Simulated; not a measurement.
**Li2Ru: a trial structure relaxed**

Where does Li2Ru go from the start given, random cell with space group I4mm (No. 107)?

Method: DFT PBE, scalar-relativistic, plane waves, PAW.

1 further run of the same task is left out (it didn't finish).

## Step 1: The structure to begin with

The structure is tetragonal, space group I4mm (No. 107). The conventional cell has a = 6.343 Å, b = 6.343 Å, c = 4.785 Å, α = 90.00°, β = 90.00°, γ = 90.00°. Around Li (site symmetry m) lie 1 Ru at 1.78 Å. Ru (site symmetry 2mm) has 2 Li at 1.78 Å as nearest neighbours.

As a file:

```
CELL_PARAMETERS angstrom
-3.17162 3.17162 2.39252
3.17162 -3.17162 2.39252
3.17162 3.17162 -2.39252
ATOMIC_POSITIONS crystal
Li 0.58333 0.83333 0.75000
Li 0.83333 0.58333 0.75000
Li 0.83333 0.08333 0.25000
Li 0.08333 0.83333 0.25000
Ru 0.16667 0.66667 0.50000
Ru 0.66667 0.16667 0.50000
```

## Step 2: Rough relaxation on the coarse mesh

input.yaml

```yaml
crystal:
  lattice:
    - [-3.17161917, 3.17161917, 2.3925225089]
    - [3.17161917, -3.17161917, 2.3925225089]
    - [3.17161917, 3.17161917, -2.3925225089]
  atoms:
    - { symbol: Li, position: [0.5833333333, 0.8333333333, 0.75] }
    - { symbol: Li, position: [0.8333333333, 0.5833333333, 0.75] }
    - { symbol: Li, position: [0.8333333333, 0.0833333333, 0.25] }
    - { symbol: Li, position: [0.0833333333, 0.8333333333, 0.25] }
    - { symbol: Ru, position: [0.1666666667, 0.6666666667, 0.5] }
    - { symbol: Ru, position: [0.6666666667, 0.1666666667, 0.5] }
basis:
  ecutwfc: 420
kpoints:
  mp_grid: { grid: [4, 4, 4] }
hamiltonian:
  xc: pbe
scf:
  occupations: { method: gaussian, width: 0.1 }
  lower_state_search: "off"
output:
  forces: true
  stress: true
  eigenvalues: true
relax:
  adjacent_minimum: "off"
  f_tol: 0.04
  max_steps: 70
  cell: { stress_tol: 0.4 }
```

Started as:

```bash
> dft run input.yaml --threads 1 --pin off --max-ram 2560MiB --backend cpu --events-out ev --progress --plain --runs-dir out
```

Output:

```text
Warning: RAYON_NUM_THREADS=1 ignored (pool sized by the plan → 1); use --threads N
Engine: dft, aarch64-unknown-linux-gnu
Pseudopotentials: kind: paw
Pseudopotential: Li, paw, valence charge 3, recommended cutoff 420 eV (normal), Li.paw
Pseudopotential: Ru, paw, valence charge 16, recommended cutoff 420 eV (normal), Ru.paw
Functional definition: PBE
  parameter kappa = 0.804
  parameter beta = 0.06672455060314922
  exchange = pbe_x(kappa = kappa, mu = beta*pi^2/3)
  correlation = pbe_c(beta = beta)
Crystal: 6 atoms, lattice volume = 96.267 Å³
Basis set: ecut = 420 eV, 1879 PW (Γ), exchange–correlation on 72×72×72 points (8 copies of the dense FFT grid, shifted against one another)
Bands: 28, of which v1, the nominal top of the filled ones, is band 22 counted from 1 (21 counted from 0)
Symmetry: 8 space group operations
Space group: I4mm (ITA 107), of the structure as read, at distance tolerance 4.6e-5 Å
k-points: 13 of 64 (time reversal used)
Non-local potential: Li, projectors of the file, l = 0: 3, l = 1: 2, l = 2: 1
Non-local potential: Ru, projectors of the file, l = 0: 3, l = 1: 2, l = 2: 2, l = 3: 1
PAW form: soft (Blöchl's): semilocal exchange-correlation on the pseudo side does not see the compensation charge
PAW one-centre angular grid: Li, 110 points (default); XC on 64 Gauss nodes
PAW one-centre angular grid: Ru, 590 points (default); XC on 64 Gauss nodes
Initial density: superposition of atomic densities (neutral atoms: chi_scale 0, normalization atom), corrected by the library's trained network
Initial wavefunctions: pseudopotential atomic-orbital guess
Functional: x = pbe(κ = 0.804, μ = 0.2195149727645171), c = pbe(β = 0.06672455060314922)
SCF iter   1: F=—  HF=-12562.720627 eV  |F-HF|=—  |Δ(HF+E_count)|=         —  Δρ=1.28e-2  dr2=9.30e-2  ethr=1.77e-3  ⟨swp⟩=5.8  Hψ=1484  notcnv=0
preconditioner: auto → LDOS  [metal: Δε(μ)=0.048 eV  Ē_g=4.196 eV  σ=0.100 eV  W_gap=0.25  n_scr=16 (ndim 8)  ℏωp=16.9 eV  f_vac=0.067  D(μ)=6.30/eV (n_scr^D=70)  β→1.0]
SCF iter   2: F=—  HF=-12562.717296 eV  |F-HF|=—  |Δ(HF+E_count)|=   3.33e-3  Δρ=6.07e-3  dr2=2.04e-2  ethr=2.11e-4  ⟨swp⟩=2.4  Hψ=815  notcnv=0  defer=16
SCF iter   3: F=—  HF=-12562.715939 eV  |F-HF|=—  |Δ(HF+E_count)|=   1.36e-3  Δρ=2.14e-3  dr2=5.58e-3  ethr=4.64e-5  ⟨swp⟩=2.2  Hψ=603  notcnv=0  defer=16
SCF iter   4: F=—  HF=-12562.715571 eV  |F-HF|=—  |Δ(HF+E_count)|=   3.68e-4  Δρ=1.10e-3  dr2=1.02e-3  ethr=1.27e-5  ⟨swp⟩=1.2  Hψ=350  notcnv=0  defer=16
SCF iter   5: F=—  HF=-12562.715419 eV  |F-HF|=—  |Δ(HF+E_count)|=   1.52e-4  Δρ=3.88e-4  dr2=2.29e-4  ethr=2.32e-6  ⟨swp⟩=2.2  Hψ=512  notcnv=0  defer=16
SCF iter   6: F=—  HF=-12562.715393 eV  |F-HF|=—  |Δ(HF+E_count)|=   2.55e-5  Δρ=6.93e-5  dr2=6.31e-6  ethr=5.20e-7  ⟨swp⟩=2.2  Hψ=431  notcnv=0  defer=16
SCF iter   7: F=—  HF=-12562.715400 eV  |F-HF|=—  |Δ(HF+E_count)|=   7.01e-6  Δρ=1.55e-5  dr2=1.83e-7  ethr=1.44e-8  ⟨swp⟩=2.0  Hψ=425  notcnv=0  defer=16
SCF iter   8: F=-12562.715400 eV  HF=-12562.715400 eV  |F-HF|=7.62e-9  |Δ(HF+E_count)|=   2.61e-8  Δρ=3.19e-6  dr2=4.52e-9  ethr=2.27e-10  ⟨swp⟩=7.2  Hψ=1464  notcnv=0
SCF 1 converged in 8 iterations: F = -12562.715400 eV  dr2 = 4.52e-9
relax step   1: F+E_penalty+E_count = -12562.71540046 eV  Δ(F+E_penalty+E_count) = +0.000e0 eV  max|allowed force component| = 4.896e0 eV/Å  Δτ_max = 0.0000 Å  P = +29.047 GPa  Ω = 96.267 Å³  (8 SCF iters, dr2 threshold 1.00e-7 eV, accepted)
Crystal: 6 atoms, lattice volume = 107.651 Å³
Basis set: ecut = 420 eV, 2097 PW (Γ), exchange–correlation on 72×72×72 points (8 copies of the dense FFT grid, shifted against one another)
Initial density: handed on by an earlier stage of this run
Initial wavefunctions: those handed on with the density
iter 1 solved again at ethr=1.27e-3 eV; its pass at ethr=3.10e-3 eV (dr2=5.60e-1 eV) is discarded
SCF iter   1: F=—  HF=-12565.209088 eV  |F-HF|=—  |Δ(HF+E_count)|=         —  Δρ=1.54e-2  dr2=5.58e-1  ethr=1.27e-3  ⟨swp⟩=1.0  Hψ=2049  notcnv=0
preconditioner: auto → LDOS  [metal: Δε(μ)=0.058 eV  Ē_g=3.727 eV  σ=0.100 eV  W_gap=0.32  n_scr=16 (ndim 8)  ℏωp=16.0 eV  f_vac=0.073  D(μ)=4.27/eV (n_scr^D=38)  β→1.0]
SCF iter   2: F=—  HF=-12565.162692 eV  |F-HF|=—  |Δ(HF+E_count)|=   4.64e-2  Δρ=1.36e-2  dr2=3.92e-1  ethr=1.27e-3  ⟨swp⟩=2.0  Hψ=562  notcnv=0
SCF iter   3: F=—  HF=-12565.136896 eV  |F-HF|=—  |Δ(HF+E_count)|=   2.58e-2  Δρ=2.53e-3  dr2=1.05e-2  ethr=8.90e-4  ⟨swp⟩=2.0  Hψ=525  notcnv=0  defer=14
SCF iter   4: F=—  HF=-12565.136272 eV  |F-HF|=—  |Δ(HF+E_count)|=   6.24e-4  Δρ=7.35e-4  dr2=3.66e-4  ethr=2.39e-5  ⟨swp⟩=2.2  Hψ=518  notcnv=0  defer=14
SCF iter   5: F=—  HF=-12565.136321 eV  |F-HF|=—  |Δ(HF+E_count)|=   4.92e-5  Δρ=2.18e-4  dr2=6.66e-5  ethr=8.33e-7  ⟨swp⟩=2.0  Hψ=597  notcnv=0  defer=14
SCF iter   6: F=—  HF=-12565.136333 eV  |F-HF|=—  |Δ(HF+E_count)|=   1.20e-5  Δρ=4.79e-5  dr2=1.46e-6  ethr=1.51e-7  ⟨swp⟩=2.2  Hψ=408  notcnv=0  defer=14
SCF iter   7: F=-12565.136334 eV  HF=-12565.136334 eV  |F-HF|=1.81e-7  |Δ(HF+E_count)|=   1.56e-6  Δρ=1.86e-5  dr2=3.85e-7  ethr=1.36e-9  ⟨swp⟩=7.6  Hψ=1620  notcnv=0
SCF 2 converged in 7 iterations: F = -12565.136334 eV  dr2 = 3.85e-7
relax step   2: F+E_penalty+E_count = -12565.13633425 eV  Δ(F+E_penalty+E_count) = -2.421e0 eV  max|allowed force component| = 3.387e0 eV/Å  Δτ_max = 0.0360 Å  P = +17.979 GPa  Ω = 107.651 Å³  energy of the carried Pulay correction = -2.743e-3 eV  (7 SCF iters, dr2 threshold 6.00e-7 eV, accepted)
Crystal: 6 atoms, lattice volume = 116.912 Å³
Basis set: ecut = 420 eV, 2245 PW (Γ), exchange–correlation on 72×72×72 points (8 copies of the dense FFT grid, shifted against one another)
SCF iter   1: F=—  HF=-12567.979070 eV  |F-HF|=—  |Δ(HF+E_count)|=         —  Δρ=4.30e-2  dr2=5.91e0  ethr=3.10e-3  ⟨swp⟩=6.3  Hψ=1613  notcnv=0
preconditioner: auto → LDOS  [metal: Δε(μ)=0.013 eV  Ē_g=3.446 eV  σ=0.100 eV  W_gap=0.08  n_scr=16 (ndim 8)  ℏωp=15.4 eV  f_vac=0.068  D(μ)=9.50/eV (n_scr^D=102)  β→1.0]
SCF iter   2: F=—  HF=-12567.300591 eV  |F-HF|=—  |Δ(HF+E_count)|=   6.78e-1  Δρ=2.07e-2  dr2=2.78e-1  ethr=3.10e-3  ⟨swp⟩=2.1  Hψ=589  notcnv=0  defer=10
SCF iter   3: F=—  HF=-12567.484384 eV  |F-HF|=—  |Δ(HF+E_count)|=   1.84e-1  Δρ=9.52e-3  dr2=2.07e-1  ethr=6.32e-4  ⟨swp⟩=2.6  Hψ=701  notcnv=0  defer=10
SCF iter   4: F=—  HF=-12567.487160 eV  |F-HF|=—  |Δ(HF+E_count)|=   2.78e-3  Δρ=4.95e-3  dr2=6.83e-2  ethr=4.71e-4  ⟨swp⟩=2.0  Hψ=456  notcnv=0  defer=10
SCF iter   5: F=—  HF=-12567.482776 eV  |F-HF|=—  |Δ(HF+E_count)|=   4.38e-3  Δρ=2.08e-3  dr2=1.12e-2  ethr=1.55e-4  ⟨swp⟩=1.1  Hψ=385  notcnv=0  defer=8
SCF iter   6: F=—  HF=-12567.482033 eV  |F-HF|=—  |Δ(HF+E_count)|=   7.42e-4  Δρ=4.30e-4  dr2=4.02e-4  ethr=2.56e-5  ⟨swp⟩=1.1  Hψ=355  notcnv=0  defer=8
SCF iter   7: F=—  HF=-12567.482022 eV  |F-HF|=—  |Δ(HF+E_count)|=   1.16e-5  Δρ=1.18e-4  dr2=9.94e-6  ethr=9.15e-7  ⟨swp⟩=2.1  Hψ=477  notcnv=0  defer=8
SCF iter   8: F=—  HF=-12567.482034 eV  |F-HF|=—  |Δ(HF+E_count)|=   1.26e-5  Δρ=4.42e-5  dr2=1.37e-6  ethr=2.26e-8  ⟨swp⟩=2.0  Hψ=583  notcnv=0  defer=8
SCF iter   9: F=-12567.482035 eV  HF=-12567.482035 eV  |F-HF|=7.96e-8  |Δ(HF+E_count)|=   8.21e-7  Δρ=1.68e-5  dr2=1.87e-7  ethr=1.36e-9  ⟨swp⟩=6.8  Hψ=1581  notcnv=0
SCF 3 converged in 9 iterations: F = -12567.482035 eV  dr2 = 1.87e-7
relax step   3: F+E_penalty+E_count = -12567.48203515 eV  Δ(F+E_penalty+E_count) = -2.346e0 eV  max|allowed force component| = 1.138e0 eV/Å  Δτ_max = 0.1063 Å  P = +9.235 GPa  Ω = 116.912 Å³  energy of the carried Pulay correction = -4.760e-3 eV  (9 SCF iters, dr2 threshold 6.00e-7 eV, accepted)
[... from here on, the SCF cycles and remarks between the steps are left out ...]
relax step   4: F+E_penalty+E_count = -12568.53675390 eV  Δ(F+E_penalty+E_count) = -1.055e0 eV  max|allowed force component| = 5.133e-1 eV/Å  Δτ_max = 0.0402 Å  P = +5.387 GPa  Ω = 124.900 Å³  energy of the carried Pulay correction = -6.365e-3 eV  (8 SCF iters, dr2 threshold 6.00e-7 eV, accepted)
relax step   5: F+E_penalty+E_count = -12569.12781541 eV  Δ(F+E_penalty+E_count) = -5.911e-1 eV  max|allowed force component| = 2.959e-1 eV/Å  Δτ_max = 0.0346 Å  P = +4.602 GPa  Ω = 130.279 Å³  energy of the carried Pulay correction = -7.384e-3 eV  (8 SCF iters, dr2 threshold 6.00e-7 eV, accepted)
relax step   6: F+E_penalty+E_count = -12569.26448070 eV  Δ(F+E_penalty+E_count) = -1.367e-1 eV  max|allowed force component| = 2.488e-1 eV/Å  Δτ_max = 0.0139 Å  P = -0.212 GPa  Ω = 140.843 Å³  energy of the carried Pulay correction = -9.253e-3 eV  (7 SCF iters, dr2 threshold 6.00e-7 eV, accepted)
relax step   7: F+E_penalty+E_count = -12569.30543782 eV  Δ(F+E_penalty+E_count) = -4.096e-2 eV  max|allowed force component| = 2.014e-1 eV/Å  Δτ_max = 0.0550 Å  P = +0.519 GPa  Ω = 139.208 Å³  energy of the carried Pulay correction = -8.974e-3 eV  (6 SCF iters, dr2 threshold 6.00e-7 eV, accepted)
relax step   8: F+E_penalty+E_count = -12569.35231423 eV  Δ(F+E_penalty+E_count) = -4.688e-2 eV  max|allowed force component| = 1.521e-2 eV/Å  Δτ_max = 0.1366 Å  P = -0.040 GPa  Ω = 139.921 Å³  energy of the carried Pulay correction = -9.097e-3 eV  (7 SCF iters, dr2 threshold 6.00e-7 eV, accepted)
relax step   9: F+E_penalty+E_count = -12569.77213834 eV  Δ(F+E_penalty+E_count) = -4.198e-1 eV  max|allowed force component| = 1.278e-2 eV/Å  Δτ_max = 0.0000 Å  P = +3.920 GPa  Ω = 139.921 Å³  stress off target by 5.64e0 GPa  SCF on the basis re-selected at this cell (its energy is not comparable with the rows above)  (7 SCF iters)
relax step  10: F+E_penalty+E_count = -12570.09088852 eV  Δ(F+E_penalty+E_count) = -3.188e-1 eV  max|allowed force component| = 2.055e-2 eV/Å  Δτ_max = 0.0219 Å  P = +2.467 GPa  Ω = 150.861 Å³  energy of the carried Pulay correction = -1.405e-3 eV  (8 SCF iters, dr2 threshold 6.00e-7 eV, accepted)
relax step  11: F+E_penalty+E_count = -12570.27512215 eV  Δ(F+E_penalty+E_count) = -1.842e-1 eV  max|allowed force component| = 4.929e-2 eV/Å  Δτ_max = 0.0259 Å  P = +1.071 GPa  Ω = 162.683 Å³  energy of the carried Pulay correction = -4.140e-3 eV  (9 SCF iters, dr2 threshold 6.00e-7 eV, accepted)
relax step  12: F+E_penalty+E_count = -12570.35670499 eV  Δ(F+E_penalty+E_count) = -8.158e-2 eV  max|allowed force component| = 1.906e-2 eV/Å  Δτ_max = 0.0382 Å  P = +0.246 GPa  Ω = 174.315 Å³  energy of the carried Pulay correction = -6.422e-3 eV  (10 SCF iters, dr2 threshold 6.00e-7 eV, accepted)
relax step  13: F+E_penalty+E_count = -12570.36261550 eV  Δ(F+E_penalty+E_count) = -5.911e-3 eV  max|allowed force component| = 1.582e-3 eV/Å  Δτ_max = 0.0182 Å  P = -0.026 GPa  Ω = 178.917 Å³  energy of the carried Pulay correction = -7.231e-3 eV  (8 SCF iters, dr2 threshold 4.10e-7 eV, accepted)
relax step  14: F+E_penalty+E_count = -12570.40459682 eV  Δ(F+E_penalty+E_count) = -4.198e-2 eV  max|allowed force component| = 2.318e-3 eV/Å  Δτ_max = 0.0000 Å  P = +0.415 GPa  Ω = 178.917 Å³  stress off target by 6.07e-1 GPa  SCF on the basis re-selected at this cell (its energy is not comparable with the rows above)  (8 SCF iters)
relax step  15: F+E_penalty+E_count = -12570.42148516 eV  Δ(F+E_penalty+E_count) = -1.689e-2 eV  max|allowed force component| = 4.297e-2 eV/Å  Δτ_max = 0.0106 Å  P = +0.097 GPa  Ω = 185.042 Å³  energy of the carried Pulay correction = -4.296e-4 eV  (7 SCF iters, dr2 threshold 6.00e-7 eV, accepted)
relax step  16: F+E_penalty+E_count = -12570.42297539 eV  Δ(F+E_penalty+E_count) = -1.490e-3 eV  max|allowed force component| = 1.188e-1 eV/Å  Δτ_max = 0.0679 Å  P = +0.424 GPa  Ω = 196.273 Å³  energy of the carried Pulay correction = -1.955e-3 eV  (9 SCF iters, dr2 threshold 1.15e-7 eV, accepted)
relax step  17: F+E_penalty+E_count = -12570.43127434 eV  Δ(F+E_penalty+E_count) = -8.299e-3 eV  max|allowed force component| = 9.127e-3 eV/Å  Δτ_max = 0.0271 Å  P = -0.143 GPa  Ω = 195.878 Å³  energy of the carried Pulay correction = -1.970e-3 eV  (8 SCF iters, dr2 threshold 6.00e-7 eV, accepted)
Basis set: ecut = 420 eV, 3803 PW (Γ), exchange–correlation on 96×96×96 points (8 copies of the dense FFT grid, shifted against one another)
iter 1 solved again at ethr=5.28e-7 eV; its pass at ethr=3.10e-3 eV (dr2=2.32e-4 eV) is discarded
SCF iter   1: F=—  HF=-12570.427438 eV  |F-HF|=—  |Δ(HF+E_count)|=         —  Δρ=2.81e-4  dr2=7.36e-5  ethr=5.28e-7  ⟨swp⟩=2.8  Hψ=2265  notcnv=0
preconditioner: auto → LDOS  [metal: Δε(μ)=0.005 eV  Ē_g=3.320 eV  σ=0.100 eV  W_gap=0.03  n_scr=36 (ndim 8)  ℏωp=11.9 eV  f_vac=0.080  D(μ)=14.36/eV (n_scr^D=150)  β→1.0]
SCF iter   2: F=—  HF=-12570.432634 eV  |F-HF|=—  |Δ(HF+E_count)|=   5.20e-3  Δρ=7.37e-5  dr2=4.53e-5  ethr=1.67e-7  ⟨swp⟩=2.0  Hψ=461  notcnv=0
SCF iter   3: F=—  HF=-12570.432613 eV  |F-HF|=—  |Δ(HF+E_count)|=   2.16e-5  Δρ=3.14e-5  dr2=6.28e-6  ethr=1.03e-7  ⟨swp⟩=1.0  Hψ=364  notcnv=0
SCF iter   4: F=—  HF=-12570.432628 eV  |F-HF|=—  |Δ(HF+E_count)|=   1.49e-5  Δρ=1.48e-5  dr2=1.32e-6  ethr=1.43e-8  ⟨swp⟩=1.0  Hψ=364  notcnv=0
SCF iter   5: F=—  HF=-12570.432574 eV  |F-HF|=—  |Δ(HF+E_count)|=   5.33e-5  Δρ=8.95e-6  dr2=2.18e-7  ethr=3.00e-9  ⟨swp⟩=1.0  Hψ=364  notcnv=0
SCF iter   6: F=—  HF=-12570.432574 eV  |F-HF|=—  |Δ(HF+E_count)|=   5.77e-8  Δρ=3.46e-6  dr2=6.33e-8  ethr=4.96e-10  ⟨swp⟩=1.3  Hψ=432  notcnv=0
SCF iter   7: F=-12570.432574 eV  HF=-12570.432574 eV  |F-HF|=1.59e-9  |Δ(HF+E_count)|=   4.23e-8  Δρ=5.95e-7  dr2=9.64e-10  ethr=8.73e-12  ⟨swp⟩=3.1  Hψ=1272  notcnv=0
SCF 18 converged in 7 iterations: F = -12570.432574 eV  dr2 = 9.64e-10
relax step  18: F+E_penalty+E_count = -12570.43257425 eV  Δ(F+E_penalty+E_count) = -1.300e-3 eV  max|allowed force component| = 9.047e-3 eV/Å  Δτ_max = 0.0000 Å  P = -0.153 GPa  Ω = 195.878 Å³  stress off target by 3.66e-1 GPa  SCF on the basis re-selected at this cell (its energy is not comparable with the rows above)  (7 SCF iters)
basis re-selected at this cell: Δ(F+E_penalty+E_count) = -1.300e-3 eV, ΔP = -0.010 GPa vs the last step (what re-selecting the basis moved, of the pressure what is left beyond the Pulay correction that the steps carried, after the strain that the cell walked since its last selection, with what the two solves' SCF thresholds leave and, on support functions, any second-order correction that the steps lacked; it is no measure of the basis error at this ecutwfc). The dense FFT grid was sized anew with the basis: this SCF ran on 48×48×48 points, the steps before it on 45×45×45, so part of this shift can come from that change (see relax.cell in the input reference). This SCF's stress stands 3.66e-1 GPa from its target on what of the cell is left free (relax.cell.stress_tol is 4.00e-1 GPa) and its largest allowed force component is 9.05e-3 eV/Å (relax.f_tol is 4.00e-2 eV/Å): within both
SCF converged after 7 iterations
Free energy (F): -12570.432574 eV
Harris-Foulkes:  -12570.432574 eV  (|F-HF|=1.59e-9)
Internal energy: -12570.360696 eV  (E = F + TS)
E sigma→0 (E₀):  -12570.396635 eV
Entropy (-TS):   -0.071878 eV (-11.980 meV/atom)
Fermi energy:    2.029185 eV
--- Per-component energies (eV) ---
  E_band       = -1112.284534
  E_kinetic    = 1116.087828
  E_local      = -8675.526993  (includes V_loc(G=0)·N_el)
  E_nonlocal   = 560.180608
  E_hartree    = 3455.003114
  E_xc         = -416.542737
  E_vxc        = -523.524116  (∫ρ·V_xc dr)
  E_paw        = -7008.865526  (= ΣΔE_a)
  E_vpaw       = -499.509527  (= ΣTr[D̂ρ^β])
  E_aug_tail   = -0.000268  (compensation charges beyond the density's cutoff)
  E_ewald      = -1600.696722
  E_smearing   = -0.071878  (= −TS)
  E_closure    = 0.000000  (closes the sum)
  Σ components = -12570.432574   (vs F -12570.432574, Δ=0.00e0)
--- Forces (eV/Å), atoms counted from 1 ---
  atom   1  Li     0.00000000    -0.00904725     0.00314076
  atom   2  Li    -0.00904725     0.00000000     0.00314076
  atom   3  Li     0.00904725    -0.00000000     0.00314076
  atom   4  Li    -0.00000000     0.00904725     0.00314076
  atom   5  Ru    -0.00000000     0.00000000    -0.00628513
  atom   6  Ru     0.00000000     0.00000000    -0.00628513
  max |Σ_I F_I| component: 7.23e-6 eV/Å
--- Stress (GPa, compression-positive) ---
       -0.046800       0.000000       0.000000
        0.000000      -0.046800      -0.000000
        0.000000       0.000000      -0.365870
  P = ⅓ Tr σ = -0.1532 GPa (-1.532 kbar)
--- Band table (eV; the first three rows and the last of 13) ---
  k-point 0: bands = ["-70.1181", "-69.7091", "-44.8370", "-44.8363", "-44.8363", "-44.8346", "-41.7220", "-39.8434", "-39.8434", "-39.5307", "-39.5307", "-39.2755", "-3.1762", "-1.8251", "-1.8251", "-0.9540", "0.2310", "0.3741", "1.6862", "2.0116", "2.2679", "2.9370", "2.9370", "2.9932", "3.9820", "4.3621", "4.3621", "4.8564"]
  k-point 1: bands = ["-70.1181", "-69.7091", "-44.8374", "-44.8362", "-44.8359", "-44.8348", "-41.7220", "-39.8434", "-39.8434", "-39.5307", "-39.5307", "-39.2756", "-3.1754", "-1.8259", "-1.8232", "-0.8294", "0.2772", "0.3617", "1.2151", "2.0177", "2.2633", "2.8702", "2.9570", "3.0390", "4.1845", "4.3616", "4.3625", "4.6435"]
  k-point 2: bands = ["-70.1181", "-69.7091", "-44.8377", "-44.8360", "-44.8356", "-44.8349", "-41.7220", "-39.8434", "-39.8434", "-39.5307", "-39.5307", "-39.2755", "-3.1745", "-1.8267", "-1.8213", "-0.6675", "0.3496", "0.3858", "0.7128", "2.0240", "2.2585", "2.9231", "3.0370", "3.1630", "3.6405", "4.3610", "4.3629", "4.4240"]
  k-point 12: bands = ["-70.1181", "-69.7091", "-44.8374", "-44.8363", "-44.8363", "-44.8342", "-41.7220", "-39.8434", "-39.8434", "-39.5308", "-39.5308", "-39.2756", "-3.1731", "-1.8220", "-1.8220", "-0.4023", "0.2749", "0.4844", "1.4423", "1.4423", "1.5683", "2.0330", "2.2508", "2.8325", "4.3624", "4.3624", "5.9058", "5.9058"]
--- Relaxed structure (15 steps of the walk, 15 accepted, 3 SCFs on fresh bases) ---
  F+E_penalty+E_count = -12570.43257425 eV   max|allowed force component| = 9.047e-3 eV/Å   (the final SCF, on the basis selected at the relaxed cell)
  cell:  # Å, volume = 195.8779 Å³
    - [-4.651491112193747, 4.651491112193747, 2.2632949445850548]
    - [4.651491112193747, -4.651491112193747, 2.2632949445850548]
    - [4.651491112193747, 4.651491112193747, -2.2632949445850548]
  atoms:
    - { symbol: Li, position: [0.6123599988458264, 0.8600361225293092, 0.7523238763165175] }
    - { symbol: Li, position: [0.8600361225293092, 0.6123599988458264, 0.7523238763165175] }
    - { symbol: Li, position: [0.8600361225293089, 0.10771224621279157, 0.24767612368348257] }
    - { symbol: Li, position: [0.10771224621279157, 0.8600361225293089, 0.24767612368348257] }
    - { symbol: Ru, position: [0.11326108824138216, 0.6132610882413821, 0.5] }
    - { symbol: Ru, position: [0.6132610882413821, 0.11326108824138213, 0.5] }
```

Run time: 87 s. Hardware: 1 thread of Arm Neoverse V2, shared host; peak memory 0.41 GiB.

The steps of the relaxation:

| step | E - E(step 1) (eV/cell) | largest force component (eV/Å) | pressure (GPa) | volume (Å³) |
| --- | --- | --- | --- | --- |
| 1 | 0.0000 | 4.8965 | 29.05 | 96.27 |
| 2 | -2.4209 | 3.3868 | 17.98 | 107.65 |
| 3 | -4.7666 | 1.1384 | 9.23 | 116.91 |
| 4 | -5.8214 | 0.5133 | 5.39 | 124.90 |
| 5 | -6.4124 | 0.2959 | 4.60 | 130.28 |
| 6 | -6.5491 | 0.2488 | -0.21 | 140.84 |
| 7 | -6.5900 | 0.2014 | 0.52 | 139.21 |
| 8 | -6.6369 | 0.0152 | -0.04 | 139.92 |
| 9 | -7.0567 | 0.0128 | 3.92 | 139.92 |
| 10 | -7.3755 | 0.0206 | 2.47 | 150.86 |
| 11 | -7.5597 | 0.0493 | 1.07 | 162.68 |
| 12 | -7.6413 | 0.0191 | 0.25 | 174.32 |
| 13 | -7.6472 | 0.0016 | -0.03 | 178.92 |
| 14 | -7.6892 | 0.0023 | 0.41 | 178.92 |
| 15 | -7.7061 | 0.0430 | 0.10 | 185.04 |
| 16 | -7.7076 | 0.1188 | 0.42 | 196.27 |
| 17 | -7.7159 | 0.0091 | -0.14 | 195.88 |
| 18 | -7.7172 | 0.0090 | -0.15 | 195.88 |

Step 1 is the start. Steps 9, 14, 18 each repeat the geometry before them on a plane-wave basis chosen anew, so the energy can jump there without any move.

Lengths and angles in the start's conventional setting:

|  | before | after | change |
| --- | --- | --- | --- |
| a (Å) | 6.343 | 9.303 | +46.7 % |
| b (Å) | 6.343 | 9.303 | +46.7 % |
| c (Å) | 4.785 | 4.527 | -5.4 % |
| volume (Å³/atom) | 16.04 | 32.65 | +103.5 % |
| shortest distance (Å) | 1.775 | 2.263 | +27.5 % |
| space group (0.01 Å) | I4mm | I4mm | same |

The run keeps the 8 symmetry operations of the start, so it could not have lowered the symmetry.

(Continued in part 2 of 2.)
